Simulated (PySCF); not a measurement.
# CH₅BO₂S: core binding energies at several levels of theory, part 3 of 3

PySCF 2.14.0. Atoms count from 0. Earlier steps stand in the parts before.

## 9. Core holes by ΔSCF: SCAN, X2C

Job settings and geometry (Å):

```
{"job": {"kind": "xps", "basis": "def2-TZVP"}, "charge": 0, "multiplicity": 1}
O     -0.374588     0.741306    -1.220093
B     -0.544326    -0.037851    -0.112647
O     -1.651114    -0.796560     0.122358
C      0.606914    -0.041689     0.965501
S      2.235796    -0.394257     0.224203
H     -1.087207     0.715614    -1.864513
H     -2.330381    -0.762212    -0.558381
H      0.638673     0.913001     1.517345
H      0.431723    -0.837884     1.702786
H      2.125128     0.481328    -0.797760
```

With the program's defaults for keys left out, this is: delta-SCF UKS SCAN, def2-TZVP on the ionised atom, pcseg-1 elsewhere, spin-free X2C.

The log of the run:

```text
ground state, core basis on atom 0 (O), 116 functions
  cycle   1  E = -615.55416586  |g| = 9.47e-01
  cycle   2  E = -615.29081504  |g| = 1.52e+00
  cycle   3  E = -615.71789590  |g| = 1.17e-01
  cycle   4  E = -615.72033685  |g| = 5.53e-02
  cycle   5  E = -615.72091516  |g| = 2.17e-02
  cycle   6  E = -615.72100605  |g| = 4.91e-03
  cycle   7  E = -615.72101136  |g| = 2.00e-03
  cycle   8  E = -615.72101520  |g| = 7.17e-04
  cycle   9  E = -615.72101344  |g| = 1.10e-04
  E(ground) = -615.74410533 Eh
hole in O 1s of atom 0
  cycle   1  E = -595.09458379  |g| = 2.13e+00
  cycle   2  E = -593.03237009  |g| = 2.30e+00
  cycle   3  E = -595.45961751  |g| = 8.61e-01
  cycle   4  E = -595.82626193  |g| = 3.10e-01
  cycle   5  E = -595.85073858  |g| = 2.03e-01
  cycle   6  E = -595.86527052  |g| = 6.93e-02
  cycle   7  E = -595.86763361  |g| = 1.43e-02
  cycle   8  E = -595.86773304  |g| = 5.91e-03
  cycle   9  E = -595.86775062  |g| = 1.62e-03
  cycle  10  E = -595.86775155  |g| = 6.88e-04
  cycle  11  E = -595.86775210  |g| = 1.20e-04
  E(ion) = -595.89328453 Eh   <S^2> = 0.7604   hole on atom = 1.000   binding energy = 540.168 eV
ground state, core basis on atom 1 (B), 116 functions
  cycle   1  E = -615.69565228  |g| = 7.20e-02
  cycle   2  E = -615.69399623  |g| = 1.18e-01
  cycle   3  E = -615.69657396  |g| = 1.15e-02
  cycle   4  E = -615.69659656  |g| = 4.47e-03
  cycle   5  E = -615.69659994  |g| = 1.45e-03
  cycle   6  E = -615.69660017  |g| = 2.48e-04
  E(ground) = -615.72320231 Eh
hole in B 1s of atom 1
  cycle   1  E = -608.04825386  |g| = 1.15e+00
  cycle   2  E = -606.24374615  |g| = 1.78e+00
  cycle   3  E = -608.17245971  |g| = 6.08e-01
  cycle   4  E = -608.39630517  |g| = 2.29e-01
  cycle   5  E = -608.41214227  |g| = 1.47e-01
  cycle   6  E = -608.42033256  |g| = 6.50e-02
  cycle   7  E = -608.42186172  |g| = 2.67e-02
  cycle   8  E = -608.42217631  |g| = 7.02e-03
  cycle   9  E = -608.42220222  |g| = 2.60e-03
  cycle  10  E = -608.42220792  |g| = 1.68e-03
  cycle  11  E = -608.42221083  |g| = 7.65e-04
  cycle  12  E = -608.42221118  |g| = 2.61e-04
  E(ion) = -608.44999293 Eh   <S^2> = 0.7694   hole on atom = 1.000   binding energy = 197.914 eV
ground state, core basis on atom 3 (C), 116 functions
  cycle   1  E = -615.69559852  |g| = 1.94e-02
  cycle   2  E = -615.69556059  |g| = 2.31e-02
  cycle   3  E = -615.69566723  |g| = 4.68e-03
  cycle   4  E = -615.69567286  |g| = 1.27e-03
  cycle   5  E = -615.69567296  |g| = 6.92e-04
  cycle   6  E = -615.69567208  |g| = 1.01e-04
  E(ground) = -615.72127793 Eh
hole in C 1s of atom 3
  cycle   1  E = -604.44278772  |g| = 1.47e+00
  cycle   2  E = -603.63200453  |g| = 1.76e+00
  cycle   3  E = -604.88812166  |g| = 4.70e-01
  cycle   4  E = -604.98395563  |g| = 1.63e-01
  cycle   5  E = -604.99612383  |g| = 6.17e-02
  cycle   6  E = -604.99741549  |g| = 1.77e-02
  cycle   7  E = -604.99758780  |g| = 3.69e-03
  cycle   8  E = -604.99760078  |g| = 2.45e-03
  cycle   9  E = -604.99760655  |g| = 1.57e-03
  cycle  10  E = -604.99760750  |g| = 9.38e-04
  cycle  11  E = -604.99760918  |g| = 2.25e-04
  E(ion) = -605.02255149 Eh   <S^2> = 0.7709   hole on atom = 1.000   binding energy = 291.127 eV
ground state, core basis on atom 4 (S), 118 functions
  cycle   1  E = -615.71292520  |g| = 4.57e-02
  cycle   2  E = -615.71254182  |g| = 5.35e-02
  cycle   3  E = -615.71336066  |g| = 1.19e-02
  cycle   4  E = -615.71338731  |g| = 3.69e-03
  cycle   5  E = -615.71339138  |g| = 7.64e-04
  cycle   6  E = -615.71339191  |g| = 4.35e-04
  E(ground) = -615.72503885 Eh
hole in S 1s of atom 4
  cycle   1  E = -523.47344712  |g| = 3.44e+00
  cycle   2  E = -522.09829879  |g| = 2.22e+00
  cycle   3  E = -517.21282673  |g| = 2.70e+00
  cycle   4  E = -524.46113384  |g| = 4.38e-01
  cycle   5  E = -524.47123274  |g| = 3.74e-01
  cycle   6  E = -524.53495852  |g| = 7.29e-02
  cycle   7  E = -524.53709091  |g| = 4.03e-02
  cycle   8  E = -524.53786553  |g| = 1.47e-02
  cycle   9  E = -524.53795665  |g| = 4.78e-03
  cycle  10  E = -524.53796304  |g| = 2.33e-03
  cycle  11  E = -524.53796595  |g| = 4.71e-04
  E(ion) = -524.54443748 Eh   <S^2> = 0.7515   hole on atom = 1.000   binding energy = 2481.151 eV
hole in S 2p of atom 4
  cycle   1  E = -609.04562200  |g| = 1.46e+00
  cycle   2  E = -608.55712641  |g| = 1.42e+00
  cycle   3  E = -609.30778075  |g| = 5.71e-01
  cycle   4  E = -609.45162671  |g| = 1.82e-01
  cycle   5  E = -609.46001727  |g| = 9.98e-02
  cycle   6  E = -609.46381168  |g| = 3.74e-02
  cycle   7  E = -609.46437105  |g| = 7.63e-03
  cycle   8  E = -609.46439204  |g| = 3.57e-03
  cycle   9  E = -609.46439850  |g| = 1.25e-03
  cycle  10  E = -609.46439806  |g| = 6.33e-04
  cycle  11  E = -609.46439909  |g| = 2.86e-04
  E(ion) = -609.48424803 Eh   <S^2> = 0.7530   hole on atom = 1.001   binding energy = 169.821 eV
  2p3/2 = 169.636 eV   2p1/2 = 170.872 eV
```

Run time: 9.4 s. Hardware: 1 thread of AMD EPYC 9R45, shared host; peak memory 0.45 GiB.

Binding energies by hole, beside the orbital energy of the ground state; the difference holds orbital relaxation and, for a density functional, its self-interaction error:

| hole | stands for | environment | ΔSCF (eV; 2p as the shell's mean) | −ε (eV) | ⟨S²⟩ |
| --- | --- | --- | --- | --- | --- |
| O1s on O0 | O0, O2 | oxygen bonded to B, H | 540.17 | 517.2 | 0.760 |
| B1s on B1 | B1 | boron bonded to C, 2 O | 197.91 | 181.2 | 0.769 |
| C1s on C3 | C3 | sp3 CH2 bonded to B and S | 291.13 | 273.8 | 0.771 |
| S1s on S4 | S4 | thiol sulfur | 2481.15 | 2415.7 | 0.751 |
| S2p on S4 | S4 | thiol sulfur | 170.05 | 157.8 | 0.753 |

Each hole run stands for the others of its class of like atoms.

With the spin-orbit splitting: S4 2p3/2 169.64, 2p1/2 170.87 eV. The table gives each 2p level as the mean over the whole 2p shell (two parts 2p3/2, one part 2p1/2), which differs a little from the single hole in the log.

## 10. Core holes by ΔSCF: SCAN, non-relativistic

Settings changed since step 9:

```diff
@@ -1,2 +1,2 @@
-{"job": {"kind": "xps", "basis": "def2-TZVP"}, "charge": 0, "multiplicity": 1}
+{"job": {"kind": "xps", "x2c": false}, "charge": 0, "multiplicity": 1}
 O     -0.374588     0.741306    -1.220093
```

With the program's defaults for keys left out, this is: delta-SCF UKS SCAN, pcX-2 on the ionised atom, pcseg-1 elsewhere, non-relativistic.

The log of the run:

```text
ground state, core basis on atom 0 (O), 130 functions
  cycle   1  E = -614.46531970  |g| = 9.44e-01
  cycle   2  E = -614.20441544  |g| = 1.52e+00
  cycle   3  E = -614.62600034  |g| = 1.20e-01
  cycle   4  E = -614.62830934  |g| = 5.88e-02
  cycle   5  E = -614.62895157  |g| = 2.26e-02
  cycle   6  E = -614.62904464  |g| = 6.33e-03
  cycle   7  E = -614.62905121  |g| = 2.82e-03
  cycle   8  E = -614.62905330  |g| = 7.63e-04
  cycle   9  E = -614.62905268  |g| = 1.19e-04
  E(ground) = -614.65204367 Eh
hole in O 1s of atom 0
  cycle   1  E = -594.01511499  |g| = 2.21e+00
  cycle   2  E = -591.90601395  |g| = 2.54e+00
  cycle   3  E = -594.46469246  |g| = 7.95e-01
  cycle   4  E = -594.76398166  |g| = 3.30e-01
  cycle   5  E = -594.79819672  |g| = 1.87e-01
  cycle   6  E = -594.81025016  |g| = 6.90e-02
  cycle   7  E = -594.81252855  |g| = 1.43e-02
  cycle   8  E = -594.81262480  |g| = 5.93e-03
  cycle   9  E = -594.81264103  |g| = 1.84e-03
  cycle  10  E = -594.81264219  |g| = 6.96e-04
  cycle  11  E = -594.81264289  |g| = 1.25e-04
  E(ion) = -594.83757874 Eh   <S^2> = 0.7610   hole on atom = 1.000   binding energy = 539.179 eV
ground state, core basis on atom 1 (B), 130 functions
  cycle   1  E = -614.59903851  |g| = 7.93e-02
  cycle   2  E = -614.59726510  |g| = 1.22e-01
  cycle   3  E = -614.59999547  |g| = 1.43e-02
  cycle   4  E = -614.60001940  |g| = 9.19e-03
  cycle   5  E = -614.60003525  |g| = 2.17e-03
  cycle   6  E = -614.60003505  |g| = 2.93e-04
  E(ground) = -614.62721436 Eh
hole in B 1s of atom 1
  cycle   1  E = -606.95163620  |g| = 1.18e+00
  cycle   2  E = -605.06677438  |g| = 1.94e+00
  cycle   3  E = -607.12767949  |g| = 5.61e-01
  cycle   4  E = -607.31163881  |g| = 2.38e-01
  cycle   5  E = -607.32960986  |g| = 1.39e-01
  cycle   6  E = -607.33657960  |g| = 5.74e-02
  cycle   7  E = -607.33773912  |g| = 2.60e-02
  cycle   8  E = -607.33802340  |g| = 7.70e-03
  cycle   9  E = -607.33804935  |g| = 3.01e-03
  cycle  10  E = -607.33805625  |g| = 1.67e-03
  cycle  11  E = -607.33805793  |g| = 8.69e-04
  cycle  12  E = -607.33805732  |g| = 2.39e-04
  E(ion) = -607.36569306 Eh   <S^2> = 0.7769   hole on atom = 1.000   binding energy = 197.596 eV
ground state, core basis on atom 3 (C), 130 functions
  cycle   1  E = -614.60189859  |g| = 3.95e-02
  cycle   2  E = -614.60189151  |g| = 1.42e-02
  cycle   3  E = -614.60188729  |g| = 1.48e-02
  cycle   4  E = -614.60193762  |g| = 2.37e-03
  cycle   5  E = -614.60194207  |g| = 4.90e-04
  E(ground) = -614.62738332 Eh
hole in C 1s of atom 3
  cycle   1  E = -603.35139593  |g| = 1.51e+00
  cycle   2  E = -602.49491931  |g| = 1.92e+00
  cycle   3  E = -603.84503089  |g| = 4.06e-01
  cycle   4  E = -603.90680778  |g| = 1.76e-01
  cycle   5  E = -603.92044860  |g| = 6.17e-02
  cycle   6  E = -603.92167738  |g| = 1.79e-02
  cycle   7  E = -603.92184220  |g| = 5.13e-03
  cycle   8  E = -603.92186366  |g| = 2.64e-03
  cycle   9  E = -603.92186792  |g| = 1.92e-03
  cycle  10  E = -603.92186903  |g| = 9.76e-04
  cycle  11  E = -603.92187057  |g| = 2.13e-04
  E(ion) = -603.94704227 Eh   <S^2> = 0.7731   hole on atom = 1.000   binding energy = 290.627 eV
ground state, core basis on atom 4 (S), 141 functions
  cycle   1  E = -614.63156765  |g| = 4.27e-02
  cycle   2  E = -614.63134156  |g| = 4.60e-02
  cycle   3  E = -614.63180059  |g| = 9.72e-03
  cycle   4  E = -614.63182382  |g| = 3.94e-03
  cycle   5  E = -614.63182667  |g| = 8.61e-04
  cycle   6  E = -614.63182711  |g| = 3.01e-04
  E(ground) = -614.64369187 Eh
hole in S 1s of atom 4
  cycle   1  E = -522.70515848  |g| = 5.03e+00
  cycle   2  E = -521.50681299  |g| = 2.56e+00
  cycle   3  E = -515.54439940  |g| = 2.78e+00
  cycle   4  E = -523.85513760  |g| = 3.06e-01
  cycle   5  E = -523.82371723  |g| = 4.10e-01
  cycle   6  E = -523.89537233  |g| = 4.64e-02
  cycle   7  E = -523.89607817  |g| = 1.89e-02
  cycle   8  E = -523.89624309  |g| = 6.07e-03
  cycle   9  E = -523.89625637  |g| = 2.48e-03
  cycle  10  E = -523.89625808  |g| = 8.63e-04
  cycle  11  E = -523.89625820  |g| = 2.30e-04
  E(ion) = -523.90000288 Eh   <S^2> = 0.7516   hole on atom = 1.000   binding energy = 2469.262 eV
hole in S 2p of atom 4
  cycle   1  E = -607.97207581  |g| = 1.52e+00
  cycle   2  E = -607.69539731  |g| = 1.38e+00
  cycle   3  E = -608.29825587  |g| = 4.60e-01
  cycle   4  E = -608.38706820  |g| = 1.84e-01
  cycle   5  E = -608.39558877  |g| = 9.15e-02
  cycle   6  E = -608.39862754  |g| = 3.70e-02
  cycle   7  E = -608.39915266  |g| = 9.42e-03
  cycle   8  E = -608.39918278  |g| = 3.74e-03
  cycle   9  E = -608.39919204  |g| = 1.24e-03
  cycle  10  E = -608.39919216  |g| = 7.27e-04
  cycle  11  E = -608.39919258  |g| = 2.87e-04
  E(ion) = -608.41847166 Eh   <S^2> = 0.7531   hole on atom = 1.001   binding energy = 169.397 eV
  2p3/2 = 169.205 eV   2p1/2 = 170.447 eV
```

Run time: 9.9 s. Hardware: 1 thread of AMD EPYC 9R45, shared host; peak memory 0.46 GiB.

Binding energies by hole, beside the orbital energy of the ground state; the difference holds orbital relaxation and, for a density functional, its self-interaction error:

| hole | stands for | environment | ΔSCF (eV; 2p as the shell's mean) | −ε (eV) | ⟨S²⟩ |
| --- | --- | --- | --- | --- | --- |
| O1s on O0 | O0, O2 | oxygen bonded to B, H | 539.18 | 517.0 | 0.761 |
| B1s on B1 | B1 | boron bonded to C, 2 O | 197.60 | 181.2 | 0.777 |
| C1s on C3 | C3 | sp3 CH2 bonded to B and S | 290.63 | 273.8 | 0.773 |
| S1s on S4 | S4 | thiol sulfur | 2469.26 | 2407.1 | 0.752 |
| S2p on S4 | S4 | thiol sulfur | 169.62 | 157.7 | 0.753 |

Each hole run stands for the others of its class of like atoms.

With the spin-orbit splitting: S4 2p3/2 169.20, 2p1/2 170.45 eV. The table gives each 2p level as the mean over the whole 2p shell (two parts 2p3/2, one part 2p1/2), which differs a little from the single hole in the log.

## 11. Outcome

What follows sums up all 3 parts.

| quantity | value |
| --- | --- |
| point group | C1 |
| rotational constants (main isotopes) | 7.74, 2.25, 1.89 GHz |
| O1s binding energies, SCAN/pcX-2 | O0 539.56 eV |
| B1s binding energies, SCAN/pcX-2 | B1 197.64 eV |
| C1s binding energies, SCAN/pcX-2 | C3 290.73 eV |
| S1s binding energies, SCAN/pcX-2 | S4 2476.99 eV |
| S2p binding energies, SCAN/pcX-2 | S4 169.59 eV |
| O1s binding energies, B3LYP/pcX-2 | O0 539.35 eV |
| B1s binding energies, B3LYP/pcX-2 | B1 197.98 eV |
| C1s binding energies, B3LYP/pcX-2 | C3 290.74 eV |
| S1s binding energies, B3LYP/pcX-2 | S4 2474.93 eV |
| S2p binding energies, B3LYP/pcX-2 | S4 169.30 eV |
| O1s binding energies, PBE0/pcX-2 | O0 538.84 eV |
| B1s binding energies, PBE0/pcX-2 | B1 197.30 eV |
| C1s binding energies, PBE0/pcX-2 | C3 290.28 eV |
| S1s binding energies, PBE0/pcX-2 | S4 2474.28 eV |
| S2p binding energies, PBE0/pcX-2 | S4 169.10 eV |
| O1s binding energies, PBE/pcX-2 | O0 538.50 eV |
| B1s binding energies, PBE/pcX-2 | B1 196.68 eV |
| C1s binding energies, PBE/pcX-2 | C3 289.87 eV |
| S1s binding energies, PBE/pcX-2 | S4 2472.91 eV |
| S2p binding energies, PBE/pcX-2 | S4 168.69 eV |
| O1s binding energies, HF/pcX-2 | O0 539.04 eV |
| B1s binding energies, HF/pcX-2 | B1 198.11 eV |
| C1s binding energies, HF/pcX-2 | C3 290.52 eV |
| S1s binding energies, HF/pcX-2 | S4 2477.94 eV |
| S2p binding energies, HF/pcX-2 | S4 168.99 eV |
| O1s binding energies, SCAN/pcX-1 | O0 539.65 eV |
| B1s binding energies, SCAN/pcX-1 | B1 197.70 eV |
| C1s binding energies, SCAN/pcX-1 | C3 290.72 eV |
| S1s binding energies, SCAN/pcX-1 | S4 2477.00 eV |
| S2p binding energies, SCAN/pcX-1 | S4 169.71 eV |
| O1s binding energies, SCAN/def2-TZVP | O0 540.17 eV |
| B1s binding energies, SCAN/def2-TZVP | B1 197.91 eV |
| C1s binding energies, SCAN/def2-TZVP | C3 291.13 eV |
| S1s binding energies, SCAN/def2-TZVP | S4 2481.15 eV |
| S2p binding energies, SCAN/def2-TZVP | S4 170.05 eV |
| O1s binding energies, SCAN/pcX-2, non-relativistic | O0 539.18 eV |
| B1s binding energies, SCAN/pcX-2, non-relativistic | B1 197.60 eV |
| C1s binding energies, SCAN/pcX-2, non-relativistic | C3 290.63 eV |
| S1s binding energies, SCAN/pcX-2, non-relativistic | S4 2469.26 eV |
| S2p binding energies, SCAN/pcX-2, non-relativistic | S4 169.62 eV |

In words: Single values in the summary come from the first run of each kind that ended normally (SCAN/pcX-2), which need not be the best level. Over 6 steps the energy fell by 0.114 eV; of the close pairs, B1–C3 changed most, 1.624 to 1.577 Å.
